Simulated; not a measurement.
# Cr3C: one candidate structure, part 2 of 4

Aim: relax Cr3C from this start, Na3As type (P6_3/mmc, No. 194), and see where it ends.

DFT PBE, scalar-relativistic, plane waves, PAW. Earlier steps stand in the parts before.

**3. Coarse relaxation**


Input file input.yaml:

```yaml
crystal:
  lattice:
    - [3.7910080351, 0.0, 0.0]
    - [-1.8955040176, 3.2831092644, 0.0]
    - [0.0, 0.0, 6.6229846454]
  atoms:
    - { symbol: Cr, position: [0.0, 0.0, 0.25] }
    - { symbol: Cr, position: [0.0, 0.0, 0.75] }
    - { symbol: Cr, position: [0.3333333333, 0.6666666667, 0.5833] }
    - { symbol: Cr, position: [0.6666666667, 0.3333333333, 0.0833] }
    - { symbol: Cr, position: [0.3333333333, 0.6666666667, 0.9167] }
    - { symbol: Cr, position: [0.6666666667, 0.3333333333, 0.4167] }
    - { symbol: C, position: [0.3333333333, 0.6666666667, 0.25] }
    - { symbol: C, position: [0.6666666667, 0.3333333333, 0.75] }
basis:
  ecutwfc: 420
kpoints:
  mp_grid: { grid: [6, 6, 4] }
hamiltonian:
  xc: pbe
scf:
  occupations: { method: gaussian, width: 0.1 }
  lower_state_search: "off"
output:
  forces: true
  stress: true
  eigenvalues: true
relax:
  adjacent_minimum: "off"
  f_tol: 0.04
  max_steps: 70
  cell: { stress_tol: 0.4 }
```

Launch:

```console
dft run input.yaml --threads 1 --pin off --max-ram 2560MiB --backend cpu --events-out ev --progress --plain --runs-dir out
```

The program printed:

```text
Warning: RAYON_NUM_THREADS=1 ignored (pool sized by the plan → 1); use --threads N
Engine: dft, aarch64-unknown-linux-gnu
Pseudopotentials: kind: paw
Pseudopotential: Cr, paw, valence charge 14, recommended cutoff 420 eV (normal), Cr.paw
Pseudopotential: C, paw, valence charge 4, recommended cutoff 420 eV (normal), C.paw
Functional definition: PBE
  parameter kappa = 0.804
  parameter beta = 0.06672455060314922
  exchange = pbe_x(kappa = kappa, mu = beta*pi^2/3)
  correlation = pbe_c(beta = beta)
Crystal: 8 atoms, lattice volume = 82.432 Å³
Basis set: ecut = 420 eV, 1607 PW (Γ), exchange–correlation on 54×54×90 points (8 copies of the dense FFT grid, shifted against one another)
Bands: 56, of which v1, the nominal top of the filled ones, is band 46 counted from 1 (45 counted from 0)
Symmetry: 24 space group operations
Space group: P63/mmc (ITA 194), of the structure as read, at distance tolerance 4.4e-5 Å
k-points: 21 of 144
Non-local potential: Cr, projectors of the file, l = 0: 3, l = 1: 2, l = 2: 3, l = 3: 1
Non-local potential: C, projectors of the file, l = 0: 2, l = 1: 2, l = 2: 1
PAW form: soft (Blöchl's): semilocal exchange-correlation on the pseudo side does not see the compensation charge
PAW one-centre angular grid: Cr, 590 points (default); XC on 64 Gauss nodes
PAW one-centre angular grid: C, 110 points (default); XC on 64 Gauss nodes
Initial density: superposition of atomic densities (neutral atoms: chi_scale 0, normalization atom), corrected by the library's trained network
Initial wavefunctions: pseudopotential atomic-orbital guess
Functional: x = pbe(κ = 0.804, μ = 0.2195149727645171), c = pbe(β = 0.06672455060314922)
SCF iter   1: F=—  HF=-20763.617520 eV  |F-HF|=—  |Δ(HF+E_count)|=         —  Δρ=1.34e-2  dr2=1.01e-1  ethr=1.77e-3  ⟨swp⟩=5.3  Hψ=3760  notcnv=0
preconditioner: auto → Kerker (q_TF=auto, 2.779 Å⁻¹)  [metal: Δε(μ)=0.016 eV  Ē_g=4.573 eV  σ=0.100 eV  W_gap=0.09  n_scr=34 (ndim 8)  ℏωp=27.1 eV  f_vac=0.000  D(μ)=8.39/eV (n_scr^D=122)]
SCF iter   2: F=—  HF=-20763.593355 eV  |F-HF|=—  |Δ(HF+E_count)|=   2.42e-2  Δρ=5.13e-3  dr2=1.39e-2  ethr=1.09e-4  ⟨swp⟩=2.1  Hψ=1678  notcnv=0  defer=10
SCF iter   3: F=—  HF=-20763.590962 eV  |F-HF|=—  |Δ(HF+E_count)|=   2.39e-3  Δρ=1.71e-3  dr2=1.99e-3  ethr=1.52e-5  ⟨swp⟩=2.1  Hψ=1566  notcnv=0  defer=10
SCF iter   4: F=—  HF=-20763.590760 eV  |F-HF|=—  |Δ(HF+E_count)|=   2.02e-4  Δρ=6.18e-4  dr2=2.68e-4  ethr=2.16e-6  ⟨swp⟩=2.0  Hψ=1544  notcnv=0  defer=10
SCF iter   5: F=—  HF=-20763.590723 eV  |F-HF|=—  |Δ(HF+E_count)|=   3.67e-5  Δρ=1.23e-4  dr2=1.04e-5  ethr=2.91e-7  ⟨swp⟩=2.0  Hψ=1547  notcnv=0  defer=10
SCF iter   6: F=—  HF=-20763.590768 eV  |F-HF|=—  |Δ(HF+E_count)|=   4.47e-5  Δρ=3.96e-5  dr2=1.20e-6  ethr=1.13e-8  ⟨swp⟩=2.4  Hψ=1875  notcnv=0  defer=10
SCF iter   7: F=-20763.590768 eV  HF=-20763.590768 eV  |F-HF|=6.42e-8  |Δ(HF+E_count)|=   3.85e-8  Δρ=9.69e-6  dr2=9.86e-8  ethr=1.09e-10  ⟨swp⟩=6.4  Hψ=4678  notcnv=0
SCF 1 converged in 7 iterations: F = -20763.590768 eV  dr2 = 9.86e-8
relax step   1: F+E_penalty+E_count = -20763.59076808 eV  Δ(F+E_penalty+E_count) = +0.000e0 eV  max|allowed force component| = 1.759e0 eV/Å  Δτ_max = 0.0000 Å  P = -9.017 GPa  Ω = 82.432 Å³  (7 SCF iters, dr2 threshold 1.00e-7 eV, accepted)
Crystal: 8 atoms, lattice volume = 79.820 Å³
Basis set: ecut = 420 eV, 1569 PW (Γ), exchange–correlation on 54×54×90 points (8 copies of the dense FFT grid, shifted against one another)
Initial density: handed on by an earlier stage of this run
Initial wavefunctions: those handed on with the density
iter 1 solved again at ethr=2.45e-4 eV; its pass at ethr=3.10e-3 eV (dr2=2.25e-1 eV) is discarded
SCF iter   1: F=—  HF=-20764.076643 eV  |F-HF|=—  |Δ(HF+E_count)|=         —  Δρ=1.72e-2  dr2=2.31e-1  ethr=2.45e-4  ⟨swp⟩=1.0  Hψ=5320  notcnv=0
preconditioner: auto → Kerker (q_TF=auto, 2.794 Å⁻¹)  [metal: Δε(μ)=0.025 eV  Ē_g=4.777 eV  σ=0.100 eV  W_gap=0.14  n_scr=34 (ndim 8)  ℏωp=27.6 eV  f_vac=0.000  D(μ)=10.10/eV (n_scr^D=134)]
SCF iter   2: F=—  HF=-20764.047921 eV  |F-HF|=—  |Δ(HF+E_count)|=   2.87e-2  Δρ=6.72e-3  dr2=2.61e-2  ethr=2.45e-4  ⟨swp⟩=2.1  Hψ=1869  notcnv=0  defer=1
SCF iter   3: F=—  HF=-20764.045345 eV  |F-HF|=—  |Δ(HF+E_count)|=   2.58e-3  Δρ=2.37e-3  dr2=3.50e-3  ethr=2.84e-5  ⟨swp⟩=2.5  Hψ=1540  notcnv=0  defer=1
SCF iter   4: F=—  HF=-20764.045206 eV  |F-HF|=—  |Δ(HF+E_count)|=   1.39e-4  Δρ=6.43e-4  dr2=2.97e-4  ethr=3.81e-6  ⟨swp⟩=2.0  Hψ=1585  notcnv=0  defer=1
SCF iter   5: F=—  HF=-20764.045171 eV  |F-HF|=—  |Δ(HF+E_count)|=   3.43e-5  Δρ=1.51e-4  dr2=1.50e-5  ethr=3.23e-7  ⟨swp⟩=2.0  Hψ=1629  notcnv=0  defer=1
SCF iter   6: F=—  HF=-20764.045171 eV  |F-HF|=—  |Δ(HF+E_count)|=   7.40e-7  Δρ=6.01e-5  dr2=3.68e-6  ethr=1.63e-8  ⟨swp⟩=2.3  Hψ=1660  notcnv=0  defer=1
SCF iter   7: F=-20764.045170 eV  HF=-20764.045170 eV  |F-HF|=1.33e-7  |Δ(HF+E_count)|=   3.47e-7  Δρ=1.52e-5  dr2=1.82e-7  ethr=8.70e-10  ⟨swp⟩=3.3  Hψ=3992  notcnv=0
SCF 2 converged in 7 iterations: F = -20764.045170 eV  dr2 = 1.82e-7
relax step   2: F+E_penalty+E_count = -20764.04517019 eV  Δ(F+E_penalty+E_count) = -4.544e-1 eV  max|allowed force component| = 1.622e0 eV/Å  Δτ_max = 0.0370 Å  P = -2.157 GPa  Ω = 79.820 Å³  energy of the carried Pulay correction = +3.008e-3 eV  (7 SCF iters, dr2 threshold 8.00e-7 eV, accepted)
Crystal: 8 atoms, lattice volume = 77.725 Å³
Basis set: ecut = 420 eV, 1509 PW (Γ), exchange–correlation on 54×54×90 points (8 copies of the dense FFT grid, shifted against one another)
iter 1 solved again at ethr=8.52e-4 eV; its pass at ethr=3.10e-3 eV (dr2=7.84e-1 eV) is discarded
SCF iter   1: F=—  HF=-20764.581116 eV  |F-HF|=—  |Δ(HF+E_count)|=         —  Δρ=3.61e-2  dr2=7.93e-1  ethr=8.52e-4  ⟨swp⟩=1.0  Hψ=5866  notcnv=0
preconditioner: auto → Kerker (q_TF=auto, 2.806 Å⁻¹)  [metal: Δε(μ)=0.041 eV  Ē_g=4.937 eV  σ=0.100 eV  W_gap=0.23  n_scr=34 (ndim 8)  ℏωp=27.9 eV  f_vac=0.000  D(μ)=9.34/eV (n_scr^D=134)]
SCF iter   2: F=—  HF=-20764.470174 eV  |F-HF|=—  |Δ(HF+E_count)|=   1.11e-1  Δρ=1.60e-2  dr2=1.20e-1  ethr=8.52e-4  ⟨swp⟩=2.2  Hψ=1810  notcnv=0
SCF iter   3: F=—  HF=-20764.458277 eV  |F-HF|=—  |Δ(HF+E_count)|=   1.19e-2  Δρ=5.06e-3  dr2=1.44e-2  ethr=1.31e-4  ⟨swp⟩=2.0  Hψ=1806  notcnv=0  defer=14
SCF iter   4: F=—  HF=-20764.457290 eV  |F-HF|=—  |Δ(HF+E_count)|=   9.87e-4  Δρ=1.35e-3  dr2=1.41e-3  ethr=1.57e-5  ⟨swp⟩=2.1  Hψ=1665  notcnv=0  defer=14
SCF iter   5: F=—  HF=-20764.457051 eV  |F-HF|=—  |Δ(HF+E_count)|=   2.39e-4  Δρ=2.99e-4  dr2=5.98e-5  ethr=1.53e-6  ⟨swp⟩=2.0  Hψ=1628  notcnv=0  defer=14
SCF iter   6: F=—  HF=-20764.457092 eV  |F-HF|=—  |Δ(HF+E_count)|=   4.06e-5  Δρ=1.15e-4  dr2=1.19e-5  ethr=6.50e-8  ⟨swp⟩=2.0  Hψ=1594  notcnv=0  defer=14
SCF iter   7: F=-20764.457090 eV  HF=-20764.457090 eV  |F-HF|=2.48e-7  |Δ(HF+E_count)|=   1.68e-6  Δρ=2.31e-5  dr2=3.91e-7  ethr=8.70e-10  ⟨swp⟩=5.8  Hψ=4553  notcnv=0
SCF 3 converged in 7 iterations: F = -20764.457090 eV  dr2 = 3.91e-7
relax step   3: F+E_penalty+E_count = -20764.45709004 eV  Δ(F+E_penalty+E_count) = -4.119e-1 eV  max|allowed force component| = 3.628e-1 eV/Å  Δτ_max = 0.0926 Å  P = +7.809 GPa  Ω = 77.725 Å³  energy of the carried Pulay correction = +5.492e-3 eV  (7 SCF iters, dr2 threshold 8.00e-7 eV, accepted)
[... 11 lines left out ...]
relax step   4: F+E_penalty+E_count = -20764.53213598 eV  Δ(F+E_penalty+E_count) = -7.505e-2 eV  max|allowed force component| = 3.371e-1 eV/Å  Δτ_max = 0.0060 Å  P = +0.861 GPa  Ω = 79.437 Å³  energy of the carried Pulay correction = +3.457e-3 eV  (6 SCF iters, dr2 threshold 8.00e-7 eV, accepted)
[... 10 lines left out ...]
relax step   5: F+E_penalty+E_count = -20764.54149151 eV  Δ(F+E_penalty+E_count) = -9.356e-3 eV  max|allowed force component| = 1.417e-1 eV/Å  Δτ_max = 0.0242 Å  P = +0.653 GPa  Ω = 79.690 Å³  energy of the carried Pulay correction = +3.160e-3 eV  (6 SCF iters, dr2 threshold 8.00e-7 eV, accepted)
[... 11 lines left out ...]
relax step   6: F+E_penalty+E_count = -20764.54455038 eV  Δ(F+E_penalty+E_count) = -3.059e-3 eV  max|allowed force component| = 7.704e-4 eV/Å  Δτ_max = 0.0061 Å  P = +0.006 GPa  Ω = 79.861 Å³  energy of the carried Pulay correction = +2.961e-3 eV  (6 SCF iters, dr2 threshold 8.00e-7 eV, accepted)
Initial wavefunctions: pseudopotential atomic-orbital guess (no wavefunctions were taken with the density)
iter 1 solved again at ethr=9.18e-8 eV; its pass at ethr=3.10e-3 eV (dr2=8.45e-5 eV) is discarded
SCF iter   1: F=—  HF=-20764.541885 eV  |F-HF|=—  |Δ(HF+E_count)|=         —  Δρ=2.88e-4  dr2=3.70e-6  ethr=9.18e-8  ⟨swp⟩=3.0  Hψ=6791  notcnv=0
preconditioner: auto → Kerker (q_TF=auto, 2.793 Å⁻¹)  [metal: Δε(μ)=0.010 eV  Ē_g=4.699 eV  σ=0.100 eV  W_gap=0.06  n_scr=34 (ndim 8)  ℏωp=27.6 eV  f_vac=0.000  D(μ)=7.29/eV (n_scr^D=98)]
SCF iter   2: F=—  HF=-20764.542003 eV  |F-HF|=—  |Δ(HF+E_count)|=   1.18e-4  Δρ=1.57e-4  dr2=2.26e-6  ethr=4.02e-9  ⟨swp⟩=2.8  Hψ=2301  notcnv=0
SCF iter   3: F=—  HF=-20764.542024 eV  |F-HF|=—  |Δ(HF+E_count)|=   2.03e-5  Δρ=3.46e-5  dr2=9.14e-8  ethr=2.46e-9  ⟨swp⟩=2.0  Hψ=1599  notcnv=0
SCF iter   4: F=—  HF=-20764.542024 eV  |F-HF|=—  |Δ(HF+E_count)|=   8.70e-7  Δρ=3.62e-6  dr2=4.75e-9  ethr=9.94e-11  ⟨swp⟩=2.0  Hψ=2003  notcnv=0
iter 5 did not close the SCF: its close was put off for the readings that it lacked (scf_convergence_deferred on its scf_iter line)
SCF iter   5: F=-20764.542024 eV  HF=-20764.542024 eV  |F-HF|=3.78e-10  |Δ(HF+E_count)|=   8.88e-9  Δρ=1.65e-6  dr2=1.24e-9  ethr=5.16e-12  ⟨swp⟩=2.0  Hψ=2143  notcnv=0
SCF iter   6: F=-20764.542024 eV  HF=-20764.542024 eV  |F-HF|=4.00e-11  |Δ(HF+E_count)|=  2.22e-10  Δρ=3.25e-7  dr2=7.58e-11  ethr=1.35e-12  ⟨swp⟩=2.0  Hψ=3036  notcnv=0
SCF 7 converged in 6 iterations: F = -20764.542024 eV  dr2 = 7.58e-11
relax step   7: F+E_penalty+E_count = -20764.54202448 eV  Δ(F+E_penalty+E_count) = +2.526e-3 eV  max|allowed force component| = 7.583e-4 eV/Å  Δτ_max = 0.0000 Å  P = +0.027 GPa  Ω = 79.861 Å³  stress off target by 5.46e-2 GPa  SCF on the basis re-selected at this cell (its energy is not comparable with the rows above)  (6 SCF iters)
basis re-selected at this cell: Δ(F+E_penalty+E_count) = +2.526e-3 eV, ΔP = +0.021 GPa vs the last step (what re-selecting the basis moved, of the pressure what is left beyond the Pulay correction that the steps carried, after the strain that the cell walked since its last selection, with what the two solves' SCF thresholds leave and, on support functions, any second-order correction that the steps lacked; it is no measure of the basis error at this ecutwfc). This SCF's stress stands 5.46e-2 GPa from its target on what of the cell is left free (relax.cell.stress_tol is 4.00e-1 GPa) and its largest allowed force component is 7.58e-4 eV/Å (relax.f_tol is 4.00e-2 eV/Å): within both
SCF converged after 6 iterations
Free energy (F): -20764.542024 eV
Harris-Foulkes:  -20764.542024 eV  (|F-HF|=4.00e-11)
Internal energy: -20764.505569 eV  (E = F + TS)
E sigma→0 (E₀):  -20764.523797 eV
Entropy (-TS):   -0.036456 eV (-4.557 meV/atom)
Fermi energy:    19.206255 eV
--- Per-component energies (eV) ---
  E_band       = -819.044615
  E_kinetic    = 2245.393368
  E_local      = -7505.505706  (includes V_loc(G=0)·N_el)
  E_nonlocal   = 531.784286
  E_hartree    = 3280.290669
  E_xc         = -937.335423
  E_vxc        = -1192.800694  (∫ρ·V_xc dr)
  E_paw        = -7373.216926  (= ΣΔE_a)
  E_vpaw       = -1458.498947  (= ΣTr[D̂ρ^β])
  E_aug_tail   = 0.002026  (compensation charges beyond the density's cutoff)
  E_ewald      = -11005.917863
  E_smearing   = -0.036456  (= −TS)
  E_closure    = -0.000000  (closes the sum)
  Σ components = -20764.542024   (vs F -20764.542024, Δ=0.00e0)
--- Forces (eV/Å), atoms counted from 1 ---
  atom   1  Cr     0.00000000     0.00000000     0.00000000
  atom   2  Cr    -0.00000000    -0.00000000     0.00000000
  atom   3  Cr     0.00000000     0.00000000     0.00075833
  atom   4  Cr    -0.00000000     0.00000000     0.00075833
  atom   5  Cr     0.00000000    -0.00000000    -0.00075833
  atom   6  Cr     0.00000000    -0.00000000    -0.00075833
  atom   7  C      0.00000000    -0.00000000     0.00000000
  atom   8  C     -0.00000000     0.00000000     0.00000000
  max |Σ_I F_I| component: 6.48e-17 eV/Å
--- Stress (GPa, compression-positive) ---
        0.013101      -0.000000       0.000000
       -0.000000       0.013101       0.000000
        0.000000       0.000000       0.054602
  P = ⅓ Tr σ = 0.0269 GPa (0.269 kbar)
--- Band table (eV; the first three rows and the last of 21) ---
  k-point 0: bands = ["-52.7944", "-52.6811", "-52.6401", "-52.5675", "-52.4835", "-52.4469", "-24.3679", "-24.3679", "-24.2799", "-24.2582", "-24.2582", "-24.2470", "-24.0925", "-24.0893", "-24.0893", "-24.0854", "-23.8985", "-23.8985", "-23.7976", "-23.7526", "-23.6996", "-23.6996", "-23.6198", "-23.6198", "6.0822", "7.3483", "13.0244", "13.0244", "13.1510", "14.2794", "14.2794", "14.6441", "14.8425", "15.8133", "15.8133", "16.7015", "16.7739", "16.7739", "16.8529", "16.8529", "17.4650", "17.4650", "17.6002", "19.1025", "19.1025", "19.2016", "19.8117", "19.8117", "20.1728", "20.1728", "20.4302", "20.4302", "20.5676", "20.7216", "20.8533", "20.8533"]
  k-point 1: bands = ["-52.7840", "-52.7135", "-52.6128", "-52.5713", "-52.4790", "-52.4528", "-24.3566", "-24.3566", "-24.2830", "-24.2830", "-24.2810", "-24.2582", "-24.0798", "-24.0748", "-24.0561", "-24.0561", "-23.9275", "-23.9275", "-23.7970", "-23.7646", "-23.6822", "-23.6822", "-23.6280", "-23.6280", "6.2614", "7.1625", "13.1528", "13.1713", "13.1713", "14.0395", "14.0395", "14.1240", "15.1635", "15.9834", "15.9834", "16.2856", "16.7024", "16.7024", "16.8255", "16.8255", "17.3101", "17.3101", "18.4688", "19.3235", "19.3235", "19.4055", "19.8609", "19.8609", "20.2204", "20.2204", "20.3862", "20.3862", "20.5205", "20.8945", "20.8945", "20.9559"]
  k-point 2: bands = ["-52.7549", "-52.7549", "-52.5852", "-52.5852", "-52.4666", "-52.4666", "-24.3251", "-24.3251", "-24.3251", "-24.3251", "-24.2751", "-24.2751", "-24.0660", "-24.0660", "-23.9904", "-23.9904", "-23.9904", "-23.9904", "-23.7867", "-23.7867", "-23.6511", "-23.6511", "-23.6511", "-23.6511", "6.7073", "6.7073", "13.4548", "13.4548", "13.5642", "13.5642", "13.5642", "13.5642", "15.6824", "15.6824", "16.3481", "16.3481", "16.3481", "16.3481", "17.0214", "17.0214", "17.0214", "17.0214", "19.4918", "19.4918", "19.7064", "19.7064", "19.7064", "19.7064", "20.3278", "20.3278", "20.3278", "20.3278", "20.8060", "20.8060", "21.0790", "21.0790"]
  k-point 20: bands = ["-52.6359", "-52.6359", "-52.6074", "-52.6074", "-52.5643", "-52.5643", "-24.4441", "-24.4441", "-24.3999", "-24.3999", "-24.3128", "-24.3128", "-24.0172", "-24.0172", "-24.0136", "-24.0136", "-23.8160", "-23.8160", "-23.7863", "-23.7863", "-23.6741", "-23.6741", "-23.6139", "-23.6139", "7.5450", "7.5450", "13.1407", "13.1407", "13.1681", "13.1681", "14.6164", "14.6164", "15.6605", "15.6605", "15.9277", "15.9277", "17.5622", "17.5622", "17.6225", "17.6225", "17.6641", "17.6641", "17.9251", "17.9251", "18.4818", "18.4818", "19.1761", "19.1761", "19.4963", "19.4963", "20.4560", "20.4560", "20.4978", "20.4978", "20.7789", "20.7789"]
--- Relaxed structure (6 steps of the walk, 6 accepted, 1 SCFs on fresh bases) ---
  F+E_penalty+E_count = -20764.54202448 eV   max|allowed force component| = 7.583e-4 eV/Å   (the final SCF, on the basis selected at the relaxed cell)
  cell:  # Å, volume = 79.8606 Å³
    - [3.8456891165157776, 2.928378801482092e-11, 0.0]
    - [-1.9228445582832494, 3.3304644699453556, 0.0]
    - [0.0, 0.0, 6.235242398110701]
  atoms:
    - { symbol: Cr, position: [-3.0080843858183315e-33, -1.0608003071420891e-33, 0.25] }
    - { symbol: Cr, position: [3.249244670098709e-33, 1.0901311912091441e-33, 0.7500000000000001] }
    - { symbol: Cr, position: [0.3333333333333333, 0.6666666666666665, 0.5601080576529273] }
    - { symbol: Cr, position: [0.6666666666666665, 0.33333333333333326, 0.06010805765292729] }
    - { symbol: Cr, position: [0.3333333333333333, 0.6666666666666665, 0.9398919423470726] }
    - { symbol: Cr, position: [0.6666666666666665, 0.33333333333333326, 0.4398919423470728] }
    - { symbol: C, position: [0.3333333333333333, 0.6666666666666665, 0.25] }
    - { symbol: C, position: [0.6666666666666665, 0.33333333333333326, 0.7500000000000001] }
```

Run time: 46 s. Hardware: 1 thread of Arm Neoverse V1, shared host; peak memory 0.39 GiB.

The steps of the relaxation:

| step | energy from step 1 (eV/cell) | largest force component (eV/Å) | pressure (GPa) | volume (Å³) |
| --- | --- | --- | --- | --- |
| 1 | 0.0000 | 1.7586 | -9.02 | 82.43 |
| 2 | -0.4544 | 1.6224 | -2.16 | 79.82 |
| 3 | -0.8663 | 0.3628 | 7.81 | 77.73 |
| 4 | -0.9414 | 0.3371 | 0.86 | 79.44 |
| 5 | -0.9507 | 0.1417 | 0.65 | 79.69 |
| 6 | -0.9538 | 0.0008 | 0.01 | 79.86 |
| 7 | -0.9513 | 0.0008 | 0.03 | 79.86 |

Step 1 is the start. Step 7 repeats the geometry before it on a plane-wave basis chosen anew for that cell, so its energy need not be comparable with the rows above.

|  | before | after | change |
| --- | --- | --- | --- |
| a (Å) | 3.791 | 3.846 | +1.4 % |
| b (Å) | 3.791 | 3.846 | +1.4 % |
| c (Å) | 6.623 | 6.235 | -5.9 % |
| volume (Å³/atom) | 10.30 | 9.98 | -3.1 % |
| shortest distance (Å) | 2.189 | 1.934 | -11.7 % |
| space group (0.01 Å) | P6_3/mmc | P6_3/mmc | same |

The run keeps the 24 symmetry operations of the start, so it could not have lowered the symmetry.

(Part 2 of 4 ends here.)
